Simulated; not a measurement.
**GaB2: a trial structure relaxed**

Where does GaB2 go from the start given, 2H molybdenite type (P6_3/mmc, No. 194)?

Computed with an electronic-structure code (DFT PBE, scalar-relativistic, plane waves, PAW, unless a step's input says otherwise).

1 further run of the same task is left out (it didn't finish).

### 1 The structure to begin with

It takes space group P6_3/mmc (No. 194, hexagonal). Conventional cell: a = 2.573 Å, b = 2.573 Å, c = 10.006 Å, α = 90.00°, β = 90.00°, γ = 120.00°. Ga (site symmetry -6m2) has 6 B at 1.93 Å as nearest neighbours. B (site symmetry 3m) has 3 Ga at 1.93 Å as nearest neighbours.

Coordinates:

```xyz
6
Lattice="2.5725 0.0000 0.0000 -1.2863 2.2279 0.0000 0.0000 0.0000 10.0060" Properties=species:S:1:pos:R:3 pbc="T T T"
Ga    0.0000    1.4852    2.5015
Ga    1.2863    0.7426    7.5045
B     0.0000    1.4852    6.2788
B     1.2863    0.7426    1.2758
B     0.0000    1.4852    8.7302
B     1.2863    0.7426    3.7272
```

### 2 A first look at the start

input.yaml

```yaml
crystal:
  lattice:
    - [2.5725041322, 0.0, 0.0]
    - [-1.2862520661, 2.2278539299, 0.0]
    - [0.0, 0.0, 10.005986169]
  atoms:
    - { symbol: Ga, position: [0.3333333333, 0.6666666667, 0.25] }
    - { symbol: Ga, position: [0.6666666667, 0.3333333333, 0.75] }
    - { symbol: B, position: [0.3333333333, 0.6666666667, 0.6275] }
    - { symbol: B, position: [0.6666666667, 0.3333333333, 0.1275] }
    - { symbol: B, position: [0.3333333333, 0.6666666667, 0.8725] }
    - { symbol: B, position: [0.6666666667, 0.3333333333, 0.3725] }
basis:
  ecutwfc: 420
kpoints:
  mp_grid: { grid: [12, 12, 2] }
hamiltonian:
  xc: pbe
scf:
  occupations: { method: gaussian, width: 0.1 }
  lower_state_search: "off"
output:
  forces: true
  stress: true
  eigenvalues: true
```

The run is started by

```bash
dft run input.yaml --threads 1 --pin off --max-ram 2560MiB --backend cpu --events-out ev --progress --plain --runs-dir out
```

The log of the run, shortened:

```text
Warning: RAYON_NUM_THREADS=1 ignored (pool sized by the plan → 1); use --threads N
[...]
Pseudopotentials: kind: paw
Pseudopotential: Ga, paw, valence charge 13, recommended cutoff 420 eV (normal), Ga.paw
Pseudopotential: B, paw, valence charge 3, recommended cutoff 420 eV (normal), B.paw
Functional definition: PBE
[...]
Crystal: 6 atoms, lattice volume = 57.346 Å³
Basis set: ecut = 420 eV, 1155 PW (Γ), exchange–correlation on 36×36×144 points (8 copies of the dense FFT grid, shifted against one another)
Bands: 25, of which v1, the nominal top of the filled ones, is band 19 counted from 1 (18 counted from 0)
Symmetry: 24 space group operations
Space group: P63/mmc (ITA 194), of the structure as read, at distance tolerance 3.9e-5 Å
[...]
SCF converged after 7 iterations
Free energy (F): -8171.248667 eV
[...]
E sigma→0 (E₀):  -8171.240214 eV
Entropy (-TS):   -0.016906 eV (-2.818 meV/atom)
Fermi energy:    11.808640 eV
[...]
--- Forces (eV/Å), atoms counted from 1 ---
  atom   1  Ga     0.00000000     0.00000000     0.00000000
  atom   2  Ga     0.00000000     0.00000000     0.00000000
  atom   3  B      0.00000000     0.00000000    -6.67774052
  atom   4  B      0.00000000    -0.00000000    -6.67774052
  atom   5  B     -0.00000000     0.00000000     6.67774052
  atom   6  B      0.00000000    -0.00000000     6.67774052
[...]
--- Stress (GPa, compression-positive) ---
       82.173889      -0.000000      -0.000000
        0.000000      82.173889       0.000000
       -0.000000       0.000000      70.666973
  P = ⅓ Tr σ = 78.3383 GPa (783.383 kbar)
--- Band table (eV; the first three rows and the last of 38) ---
[... band rows left out ...]
[...]
```

Run time: 3.5 s. Hardware: 1 thread of Arm Neoverse V1, shared host; peak memory 0.33 GiB.

The probe gives pressure 78.3 GPa, largest force 6.68 eV/Å, gap on this mesh none (metal). Stress or forces are large, so a loose relaxation on a coarse mesh comes first.

### 3 Coarse relaxation

Edit input.yaml of step 2 so:

```diff
@@ -15,3 +15,3 @@
 kpoints:
-  mp_grid: { grid: [12, 12, 2] }
+  mp_grid: { grid: [6, 6, 2] }
 hamiltonian:
@@ -25 +25,6 @@
   eigenvalues: true
+relax:
+  adjacent_minimum: "off"
+  f_tol: 0.04
+  max_steps: 70
+  cell: { stress_tol: 0.4 }
```

The run is started by

```bash
dft run input.yaml --threads 1 --pin off --max-ram 2560MiB --backend cpu --events-out ev --progress --plain --runs-dir out
```

The log of the run:

```text
Warning: RAYON_NUM_THREADS=1 ignored (pool sized by the plan → 1); use --threads N
Engine: dft, aarch64-unknown-linux-gnu
Pseudopotentials: kind: paw
Pseudopotential: Ga, paw, valence charge 13, recommended cutoff 420 eV (normal), Ga.paw
Pseudopotential: B, paw, valence charge 3, recommended cutoff 420 eV (normal), B.paw
Functional definition: PBE
  parameter kappa = 0.804
  parameter beta = 0.06672455060314922
  exchange = pbe_x(kappa = kappa, mu = beta*pi^2/3)
  correlation = pbe_c(beta = beta)
Crystal: 6 atoms, lattice volume = 57.346 Å³
Basis set: ecut = 420 eV, 1155 PW (Γ), exchange–correlation on 36×36×144 points (8 copies of the dense FFT grid, shifted against one another)
Bands: 25, of which v1, the nominal top of the filled ones, is band 19 counted from 1 (18 counted from 0)
Symmetry: 24 space group operations
Space group: P63/mmc (ITA 194), of the structure as read, at distance tolerance 3.9e-5 Å
k-points: 14 of 72
Non-local potential: Ga, projectors of the file, l = 0: 2, l = 1: 2, l = 2: 3, l = 3: 1
Non-local potential: B, projectors of the file, l = 0: 2, l = 1: 2, l = 2: 1
PAW form: soft (Blöchl's): semilocal exchange-correlation on the pseudo side does not see the compensation charge
PAW one-centre angular grid: Ga, 590 points (default); XC on 64 Gauss nodes
PAW one-centre angular grid: B, 110 points (default); XC on 64 Gauss nodes
Initial density: superposition of atomic densities (neutral atoms: chi_scale 0, normalization atom), corrected by the library's trained network
Initial wavefunctions: pseudopotential atomic-orbital guess
Functional: x = pbe(κ = 0.804, μ = 0.2195149727645171), c = pbe(β = 0.06672455060314922)
SCF iter   1: F=—  HF=-8171.359273 eV  |F-HF|=—  |Δ(HF+E_count)|=         —  Δρ=8.84e-3  dr2=1.10e-1  ethr=1.77e-3  ⟨swp⟩=6.9  Hψ=1680  notcnv=0
preconditioner: auto → none  [metal: Δε(μ)=0.057 eV  Ē_g=13.825 eV  σ=0.100 eV  W_gap=0.30  n_scr=8 (ndim 8)  ℏωp=30.2 eV  f_vac=0.000  D(μ)=5.22/eV (n_scr^D=66)  sad-step TF]
SCF iter   2: F=—  HF=-8171.346602 eV  |F-HF|=—  |Δ(HF+E_count)|=   1.27e-2  Δρ=4.48e-3  dr2=3.95e-2  ethr=2.89e-4  ⟨swp⟩=1.9  Hψ=537  notcnv=0  defer=4
SCF iter   3: F=—  HF=-8171.341550 eV  |F-HF|=—  |Δ(HF+E_count)|=   5.05e-3  Δρ=3.40e-3  dr2=1.39e-2  ethr=1.04e-4  ⟨swp⟩=2.5  Hψ=682  notcnv=0  defer=4
SCF iter   4: F=—  HF=-8171.337791 eV  |F-HF|=—  |Δ(HF+E_count)|=   3.76e-3  Δρ=6.91e-4  dr2=2.62e-4  ethr=3.66e-5  ⟨swp⟩=2.8  Hψ=546  notcnv=0  defer=4
SCF iter   5: F=—  HF=-8171.337778 eV  |F-HF|=—  |Δ(HF+E_count)|=   1.28e-5  Δρ=1.80e-4  dr2=3.36e-5  ethr=6.90e-7  ⟨swp⟩=2.2  Hψ=586  notcnv=0  defer=4
SCF iter   6: F=—  HF=-8171.337781 eV  |F-HF|=—  |Δ(HF+E_count)|=   3.53e-6  Δρ=1.71e-5  dr2=7.17e-8  ethr=2.63e-10  ⟨swp⟩=8.2  Hψ=2083  notcnv=0
SCF iter   7: F=-8171.337781 eV  HF=-8171.337781 eV  |F-HF|=1.30e-8  |Δ(HF+E_count)|=   8.15e-8  Δρ=3.46e-6  dr2=1.76e-8  ethr=1.89e-10  ⟨swp⟩=2.8  Hψ=1367  notcnv=0
SCF 1 converged in 7 iterations: F = -8171.337781 eV  dr2 = 1.76e-8
relax step   1: F+E_penalty+E_count = -8171.33778131 eV  Δ(F+E_penalty+E_count) = +0.000e0 eV  max|allowed force component| = 6.579e0 eV/Å  Δτ_max = 0.0000 Å  P = +79.328 GPa  Ω = 57.346 Å³  (7 SCF iters, dr2 threshold 1.00e-7 eV, accepted)
Crystal: 6 atoms, lattice volume = 61.233 Å³
Basis set: ecut = 420 eV, 1203 PW (Γ), exchange–correlation on 36×36×144 points (8 copies of the dense FFT grid, shifted against one another)
Initial density: handed on by an earlier stage of this run
Initial wavefunctions: those handed on with the density
iter 1 solved again at ethr=5.53e-4 eV; its pass at ethr=3.10e-3 eV (dr2=2.10e-1 eV) is discarded
SCF iter   1: F=—  HF=-8175.418615 eV  |F-HF|=—  |Δ(HF+E_count)|=         —  Δρ=1.61e-2  dr2=2.08e-1  ethr=5.53e-4  ⟨swp⟩=1.0  Hψ=2296  notcnv=0
preconditioner: auto → none  [metal: Δε(μ)=0.098 eV  Ē_g=13.363 eV  σ=0.100 eV  W_gap=0.45  n_scr=6 (ndim 8)  ℏωp=29.3 eV  f_vac=0.000  D(μ)=3.01/eV (n_scr^D=26)]
SCF iter   2: F=—  HF=-8175.360541 eV  |F-HF|=—  |Δ(HF+E_count)|=   5.81e-2  Δρ=6.22e-3  dr2=3.21e-2  ethr=5.47e-4  ⟨swp⟩=2.0  Hψ=524  notcnv=0
SCF iter   3: F=—  HF=-8175.353261 eV  |F-HF|=—  |Δ(HF+E_count)|=   7.28e-3  Δρ=2.50e-3  dr2=4.01e-3  ethr=8.45e-5  ⟨swp⟩=2.4  Hψ=635  notcnv=0  defer=8
SCF iter   4: F=—  HF=-8175.352409 eV  |F-HF|=—  |Δ(HF+E_count)|=   8.52e-4  Δρ=1.63e-3  dr2=1.07e-3  ethr=1.05e-5  ⟨swp⟩=2.0  Hψ=588  notcnv=0  defer=8
SCF iter   5: F=—  HF=-8175.352185 eV  |F-HF|=—  |Δ(HF+E_count)|=   2.24e-4  Δρ=4.41e-4  dr2=5.36e-5  ethr=2.83e-6  ⟨swp⟩=2.0  Hψ=582  notcnv=0  defer=8
SCF iter   6: F=—  HF=-8175.352244 eV  |F-HF|=—  |Δ(HF+E_count)|=   5.83e-5  Δρ=6.53e-5  dr2=1.69e-6  ethr=1.41e-7  ⟨swp⟩=2.0  Hψ=588  notcnv=0  defer=8
SCF iter   7: F=-8175.352245 eV  HF=-8175.352245 eV  |F-HF|=3.83e-9  |Δ(HF+E_count)|=   9.77e-7  Δρ=4.70e-6  dr2=8.61e-9  ethr=1.58e-9  ⟨swp⟩=7.9  Hψ=1790  notcnv=0
SCF 2 converged in 7 iterations: F = -8175.352245 eV  dr2 = 8.61e-9
relax step   2: F+E_penalty+E_count = -8175.35224470 eV  Δ(F+E_penalty+E_count) = -4.014e0 eV  max|allowed force component| = 4.401e0 eV/Å  Δτ_max = 0.1149 Å  P = +41.396 GPa  Ω = 61.233 Å³  energy of the carried Pulay correction = -5.746e-3 eV  (7 SCF iters, dr2 threshold 6.00e-7 eV, accepted)
Crystal: 6 atoms, lattice volume = 63.011 Å³
Basis set: ecut = 420 eV, 1267 PW (Γ), exchange–correlation on 36×36×144 points (8 copies of the dense FFT grid, shifted against one another)
iter 1 solved again at ethr=7.63e-4 eV; its pass at ethr=3.10e-3 eV (dr2=2.90e-1 eV) is discarded
SCF iter   1: F=—  HF=-8178.524768 eV  |F-HF|=—  |Δ(HF+E_count)|=         —  Δρ=1.76e-2  dr2=2.86e-1  ethr=7.63e-4  ⟨swp⟩=1.3  Hψ=2343  notcnv=0
preconditioner: auto → none  [metal: Δε(μ)=0.032 eV  Ē_g=12.985 eV  σ=0.100 eV  W_gap=0.18  n_scr=6 (ndim 8)  ℏωp=28.8 eV  f_vac=0.000  D(μ)=6.52/eV (n_scr^D=78)]
SCF iter   2: F=—  HF=-8178.474302 eV  |F-HF|=—  |Δ(HF+E_count)|=   5.05e-2  Δρ=9.66e-3  dr2=8.00e-2  ethr=7.53e-4  ⟨swp⟩=3.0  Hψ=610  notcnv=0
SCF iter   3: F=—  HF=-8178.455910 eV  |F-HF|=—  |Δ(HF+E_count)|=   1.84e-2  Δρ=4.03e-3  dr2=5.97e-3  ethr=2.10e-4  ⟨swp⟩=2.4  Hψ=761  notcnv=0  defer=3
SCF iter   4: F=—  HF=-8178.455052 eV  |F-HF|=—  |Δ(HF+E_count)|=   8.57e-4  Δρ=1.70e-3  dr2=9.11e-4  ethr=1.57e-5  ⟨swp⟩=2.1  Hψ=590  notcnv=0  defer=3
SCF iter   5: F=—  HF=-8178.454953 eV  |F-HF|=—  |Δ(HF+E_count)|=   9.96e-5  Δρ=2.77e-4  dr2=2.01e-5  ethr=2.40e-6  ⟨swp⟩=2.3  Hψ=597  notcnv=0  defer=3
SCF iter   6: F=—  HF=-8178.454973 eV  |F-HF|=—  |Δ(HF+E_count)|=   2.03e-5  Δρ=4.51e-5  dr2=9.85e-7  ethr=5.28e-8  ⟨swp⟩=2.0  Hψ=607  notcnv=0  defer=3
SCF iter   7: F=-8178.454973 eV  HF=-8178.454973 eV  |F-HF|=1.08e-8  |Δ(HF+E_count)|=   3.44e-7  Δρ=5.89e-6  dr2=1.60e-8  ethr=1.58e-9  ⟨swp⟩=8.4  Hψ=1855  notcnv=0
SCF 3 converged in 7 iterations: F = -8178.454973 eV  dr2 = 1.60e-8
relax step   3: F+E_penalty+E_count = -8178.45497285 eV  Δ(F+E_penalty+E_count) = -3.103e0 eV  max|allowed force component| = 3.061e0 eV/Å  Δτ_max = 0.1943 Å  P = +15.397 GPa  Ω = 63.011 Å³  energy of the carried Pulay correction = -8.251e-3 eV  (7 SCF iters, dr2 threshold 6.00e-7 eV, accepted)
[... from here on, the SCF cycles and remarks between the steps are left out ...]
relax step   4: F+E_penalty+E_count = -8180.94352485 eV  Δ(F+E_penalty+E_count) = -2.489e0 eV  max|allowed force component| = 3.498e0 eV/Å  Δτ_max = 0.1946 Å  P = +3.157 GPa  Ω = 62.146 Å³  energy of the carried Pulay correction = -7.041e-3 eV  (6 SCF iters, dr2 threshold 6.00e-7 eV, accepted)
relax step   5: F+E_penalty+E_count = -8183.27920940 eV  Δ(F+E_penalty+E_count) = -2.336e0 eV  max|allowed force component| = 3.089e0 eV/Å  Δτ_max = 0.1949 Å  P = +3.477 GPa  Ω = 59.452 Å³  energy of the carried Pulay correction = -3.161e-3 eV  (7 SCF iters, dr2 threshold 6.00e-7 eV, accepted)
relax step   6: F+E_penalty+E_count = -8185.27752076 eV  Δ(F+E_penalty+E_count) = -1.998e0 eV  max|allowed force component| = 2.534e0 eV/Å  Δτ_max = 0.1965 Å  P = +10.982 GPa  Ω = 57.784 Å³  energy of the carried Pulay correction = -6.665e-4 eV  (7 SCF iters, dr2 threshold 6.00e-7 eV, accepted)
relax step   7: F+E_penalty+E_count = -8186.53258186 eV  Δ(F+E_penalty+E_count) = -1.255e0 eV  max|allowed force component| = 8.334e-1 eV/Å  Δτ_max = 0.1507 Å  P = +14.144 GPa  Ω = 57.359 Å³  energy of the carried Pulay correction = -1.995e-5 eV  (7 SCF iters, dr2 threshold 6.00e-7 eV, accepted)
relax step   8: F+E_penalty+E_count = -8186.90676935 eV  Δ(F+E_penalty+E_count) = -3.742e-1 eV  max|allowed force component| = 3.343e-1 eV/Å  Δτ_max = 0.0993 Å  P = +2.958 GPa  Ω = 61.625 Å³  energy of the carried Pulay correction = -6.304e-3 eV  (6 SCF iters, dr2 threshold 6.00e-7 eV, accepted)
relax step   9: F+E_penalty+E_count = -8186.91744473 eV  Δ(F+E_penalty+E_count) = -1.068e-2 eV  max|allowed force component| = 8.716e-2 eV/Å  Δτ_max = 0.0105 Å  P = -0.787 GPa  Ω = 63.261 Å³  energy of the carried Pulay correction = -8.597e-3 eV  (6 SCF iters, dr2 threshold 6.00e-7 eV, accepted)
relax step  10: F+E_penalty+E_count = -8186.92029110 eV  Δ(F+E_penalty+E_count) = -2.846e-3 eV  max|allowed force component| = 2.098e-2 eV/Å  Δτ_max = 0.0057 Å  P = -0.015 GPa  Ω = 62.940 Å³  energy of the carried Pulay correction = -8.152e-3 eV  (6 SCF iters, dr2 threshold 6.00e-7 eV, accepted)
relax step  11: F+E_penalty+E_count = -8186.92180487 eV  Δ(F+E_penalty+E_count) = -1.514e-3 eV  max|allowed force component| = 4.749e-2 eV/Å  Δτ_max = 0.0008 Å  P = +0.217 GPa  Ω = 62.732 Å³  energy of the carried Pulay correction = -7.863e-3 eV  (6 SCF iters, dr2 threshold 6.00e-7 eV, accepted)
relax step  12: F+E_penalty+E_count = -8186.89968642 eV  Δ(F+E_penalty+E_count) = +2.212e-2 eV  max|allowed force component| = 2.447e-1 eV/Å  Δτ_max = 0.0124 Å  P = +2.237 GPa  Ω = 61.609 Å³  energy of the carried Pulay correction = -6.282e-3 eV  (6 SCF iters, dr2 threshold 6.00e-7 eV, rejected (line search))
relax step  13: F+E_penalty+E_count = -8186.92394417 eV  Δ(F+E_penalty+E_count) = -2.139e-3 eV  max|allowed force component| = 8.212e-4 eV/Å  Δτ_max = 0.0094 Å  P = +0.007 GPa  Ω = 62.514 Å³  energy of the carried Pulay correction = -7.558e-3 eV  (7 SCF iters, accepted)
relax step  14: F+E_penalty+E_count = -8187.06254582 eV  Δ(F+E_penalty+E_count) = -1.386e-1 eV  max|allowed force component| = 5.475e-3 eV/Å  Δτ_max = 0.0000 Å  P = +2.383 GPa  Ω = 62.514 Å³  stress off target by 3.49e0 GPa  SCF on the basis re-selected at this cell (its energy is not comparable with the rows above)  (7 SCF iters)
relax step  15: F+E_penalty+E_count = -8187.07134636 eV  Δ(F+E_penalty+E_count) = -8.801e-3 eV  max|allowed force component| = 1.357e-2 eV/Å  Δτ_max = 0.0006 Å  P = +1.036 GPa  Ω = 63.057 Å³  energy of the carried Pulay correction = -7.471e-4 eV  (5 SCF iters, dr2 threshold 6.00e-7 eV, accepted)
relax step  16: F+E_penalty+E_count = -8187.07273799 eV  Δ(F+E_penalty+E_count) = -1.392e-3 eV  max|allowed force component| = 1.591e-2 eV/Å  Δτ_max = 0.0042 Å  P = -0.031 GPa  Ω = 63.617 Å³  energy of the carried Pulay correction = -1.539e-3 eV  (5 SCF iters, dr2 threshold 6.00e-7 eV, accepted)
iter 1 solved again at ethr=2.26e-7 eV; its pass at ethr=3.10e-3 eV (dr2=8.58e-5 eV) is discarded
SCF iter   1: F=—  HF=-8187.073834 eV  |F-HF|=—  |Δ(HF+E_count)|=         —  Δρ=3.57e-4  dr2=1.95e-6  ethr=2.26e-7  ⟨swp⟩=2.5  Hψ=2253  notcnv=0
preconditioner: auto → Resta (q_TF=auto, 2.504 Å⁻¹)  ε∞=4.8  [insulator: Δε(μ)=0.122 eV  Ē_g=14.720 eV  σ=0.100 eV  W_gap=0.61  n_scr=24 (ndim 8)  ℏωp=28.7 eV  f_vac=0.000  D(μ)=1.09/eV (n_scr^D=4)  ε∞_Penn≈4.8]
SCF iter   2: F=—  HF=-8187.074188 eV  |F-HF|=—  |Δ(HF+E_count)|=   3.54e-4  Δρ=1.82e-4  dr2=6.43e-7  ethr=5.13e-9  ⟨swp⟩=2.3  Hψ=551  notcnv=0
SCF iter   3: F=—  HF=-8187.074299 eV  |F-HF|=—  |Δ(HF+E_count)|=   1.11e-4  Δρ=2.89e-5  dr2=4.03e-8  ethr=1.69e-9  ⟨swp⟩=2.1  Hψ=556  notcnv=0
SCF iter   4: F=-8187.074301 eV  HF=-8187.074301 eV  |F-HF|=5.88e-8  |Δ(HF+E_count)|=   2.59e-6  Δρ=4.61e-6  dr2=3.77e-9  ethr=1.01e-11  ⟨swp⟩=3.1  Hψ=1482  notcnv=0
SCF 17 converged in 4 iterations: F = -8187.074301 eV  dr2 = 3.77e-9
relax step  17: F+E_penalty+E_count = -8187.07430126 eV  Δ(F+E_penalty+E_count) = -1.563e-3 eV  max|allowed force component| = 1.564e-2 eV/Å  Δτ_max = 0.0000 Å  P = -0.036 GPa  Ω = 63.617 Å³  stress off target by 5.94e-2 GPa  SCF on the basis re-selected at this cell (its energy is not comparable with the rows above)  (4 SCF iters)
basis re-selected at this cell: Δ(F+E_penalty+E_count) = -1.563e-3 eV, ΔP = -0.005 GPa vs the last step (what re-selecting the basis moved, of the pressure what is left beyond the Pulay correction that the steps carried, after the strain that the cell walked since its last selection, with what the two solves' SCF thresholds leave and, on support functions, any second-order correction that the steps lacked; it is no measure of the basis error at this ecutwfc). This SCF's stress stands 5.94e-2 GPa from its target on what of the cell is left free (relax.cell.stress_tol is 4.00e-1 GPa) and its largest allowed force component is 1.56e-2 eV/Å (relax.f_tol is 4.00e-2 eV/Å): within both
SCF converged after 4 iterations
Free energy (F): -8187.074301 eV
Harris-Foulkes:  -8187.074301 eV  (|F-HF|=5.88e-8)
Internal energy: -8187.068845 eV  (E = F + TS)
E sigma→0 (E₀):  -8187.071573 eV
Entropy (-TS):   -0.005457 eV (-0.909 meV/atom)
Fermi energy:    10.145474 eV
--- Per-component energies (eV) ---
  E_band       = -19.459512
  E_kinetic    = 421.394729
  E_local      = -3853.568434  (includes V_loc(G=0)·N_el)
  E_nonlocal   = 895.893946
  E_hartree    = 1807.585559
  E_xc         = -265.766003
  E_vxc        = -267.328152  (∫ρ·V_xc dr)
  E_paw        = -4290.773188  (= ΣΔE_a)
  E_vpaw       = -831.022155  (= ΣTr[D̂ρ^β])
  E_aug_tail   = -0.000168  (compensation charges beyond the density's cutoff)
  E_ewald      = -2901.835286
  E_smearing   = -0.005457  (= −TS)
  E_closure    = -0.000000  (closes the sum)
  Σ components = -8187.074301   (vs F -8187.074301, Δ=0.00e0)
--- Forces (eV/Å), atoms counted from 1 ---
  atom   1  Ga     0.00000000    -0.00000000    -0.00000000
  atom   2  Ga    -0.00000000     0.00000000     0.00000000
  atom   3  B      0.00000000    -0.00000000     0.01564476
  atom   4  B     -0.00000000     0.00000000     0.01564476
  atom   5  B      0.00000000    -0.00000000    -0.01564476
  atom   6  B     -0.00000000     0.00000000    -0.01564476
  max |Σ_I F_I| component: 1.11e-16 eV/Å
--- Stress (GPa, compression-positive) ---
       -0.059377      -0.000000       0.000000
       -0.000000      -0.059377       0.000000
        0.000000       0.000000       0.010893
  P = ⅓ Tr σ = -0.0360 GPa (-0.360 kbar)
--- Band table (eV; the first three rows and the last of 14) ---
  k-point 0: bands = ["-5.4783", "-5.3270", "-5.2152", "-5.2152", "-5.2150", "-5.2150", "-5.0869", "-5.0869", "-5.0723", "-5.0723", "-3.2958", "-1.8149", "-0.4558", "4.6010", "7.0494", "10.2122", "10.2122", "10.6654", "10.6654", "15.1853", "16.7924", "16.7924", "17.4592", "17.4592", "17.4713"]
  k-point 1: bands = ["-5.3983", "-5.3983", "-5.2152", "-5.2152", "-5.2152", "-5.2152", "-5.0795", "-5.0795", "-5.0795", "-5.0795", "-2.8428", "-2.8428", "1.7288", "1.7288", "10.4266", "10.4266", "10.4266", "10.4266", "10.9193", "10.9193", "17.1085", "17.1085", "17.1085", "17.1085", "17.5542"]
  k-point 2: bands = ["-5.4393", "-5.3113", "-5.2303", "-5.2264", "-5.1738", "-5.1734", "-5.1295", "-5.1188", "-5.0963", "-5.0779", "-2.7905", "-1.3183", "0.1129", "5.0778", "7.4952", "8.1584", "8.8812", "9.3417", "9.8811", "13.7203", "15.4674", "16.0793", "16.4809", "16.8644", "17.6604"]
  k-point 13: bands = ["-5.2912", "-5.2912", "-5.1837", "-5.1837", "-5.1725", "-5.1725", "-5.1708", "-5.1708", "-5.1479", "-5.1479", "2.2246", "2.2246", "2.5369", "2.5369", "4.7371", "4.7371", "7.2435", "7.2435", "7.9369", "7.9369", "10.7934", "10.7934", "15.6116", "15.6116", "16.1229"]
--- Relaxed structure (15 steps of the walk, 14 accepted, 2 SCFs on fresh bases) ---
  F+E_penalty+E_count = -8187.07430126 eV   max|allowed force component| = 1.564e-2 eV/Å   (the final SCF, on the basis selected at the relaxed cell)
  cell:  # Å, volume = 63.6166 Å³
    - [3.0700603725705085, -1.201805276109567e-33, -1.038531062651474e-33]
    - [-1.5350301862852542, 2.6587502737979785, 5.5911075182624125e-33]
    - [-4.039459963824156e-33, 2.2779222682596016e-32, 7.793736702334724]
  atoms:
    - { symbol: Ga, position: [0.3333333333333333, 0.6666666666666666, 0.24999999999999997] }
    - { symbol: Ga, position: [0.6666666666666666, 0.3333333333333333, 0.7499999999999999] }
    - { symbol: B, position: [0.3333333333333333, 0.6666666666666666, 0.514180685491623] }
    - { symbol: B, position: [0.6666666666666666, 0.3333333333333333, 0.014180685491622916] }
    - { symbol: B, position: [0.3333333333333333, 0.6666666666666666, 0.985819314508377] }
    - { symbol: B, position: [0.6666666666666666, 0.3333333333333333, 0.4858193145083769] }
```

Run time: 32 s. Hardware: 1 thread of Arm Neoverse V1, shared host; peak memory 0.33 GiB.

Relaxation path:

| step | E - E(step 1) (eV/cell) | largest force component (eV/Å) | pressure (GPa) | volume (Å³) |
| --- | --- | --- | --- | --- |
| 1 | 0.0000 | 6.5789 | 79.33 | 57.35 |
| 2 | -4.0145 | 4.4008 | 41.40 | 61.23 |
| 3 | -7.1172 | 3.0611 | 15.40 | 63.01 |
| 4 | -9.6057 | 3.4982 | 3.16 | 62.15 |
| 5 | -11.9414 | 3.0893 | 3.48 | 59.45 |
| 6 | -13.9397 | 2.5342 | 10.98 | 57.78 |
| 7 | -15.1948 | 0.8334 | 14.14 | 57.36 |
| 8 | -15.5690 | 0.3343 | 2.96 | 61.62 |
| 9 | -15.5797 | 0.0872 | -0.79 | 63.26 |
| 10 | -15.5825 | 0.0210 | -0.02 | 62.94 |
| 11 | -15.5840 | 0.0475 | 0.22 | 62.73 |
| 12 | -15.5619 | 0.2447 | 2.24 | 61.61 |
| 13 | -15.5862 | 0.0008 | 0.01 | 62.51 |
| 14 | -15.7248 | 0.0055 | 2.38 | 62.51 |
| 15 | -15.7336 | 0.0136 | 1.04 | 63.06 |
| 16 | -15.7350 | 0.0159 | -0.03 | 63.62 |
| 17 | -15.7365 | 0.0156 | -0.04 | 63.62 |

Step 1 is the start. Steps 14, 17 each repeat the geometry before them on a plane-wave basis chosen anew, so the energy can jump there without any move. Step 12 was tried and not accepted.

|  | before | after | change |
| --- | --- | --- | --- |
| a (Å) | 2.573 | 3.070 | +19.3 % |
| b (Å) | 2.573 | 3.070 | +19.3 % |
| c (Å) | 10.006 | 7.794 | -22.1 % |
| volume (Å³/atom) | 9.56 | 10.60 | +10.9 % |
| shortest distance (Å) | 1.926 | 1.786 | -7.2 % |
| space group (0.01 Å) | P6_3/mmc | P6_3/mmc | same |

Forces and stress were held to the start's 24 operations: a distortion of lower symmetry was not tested.

[end of part 1 of 3]
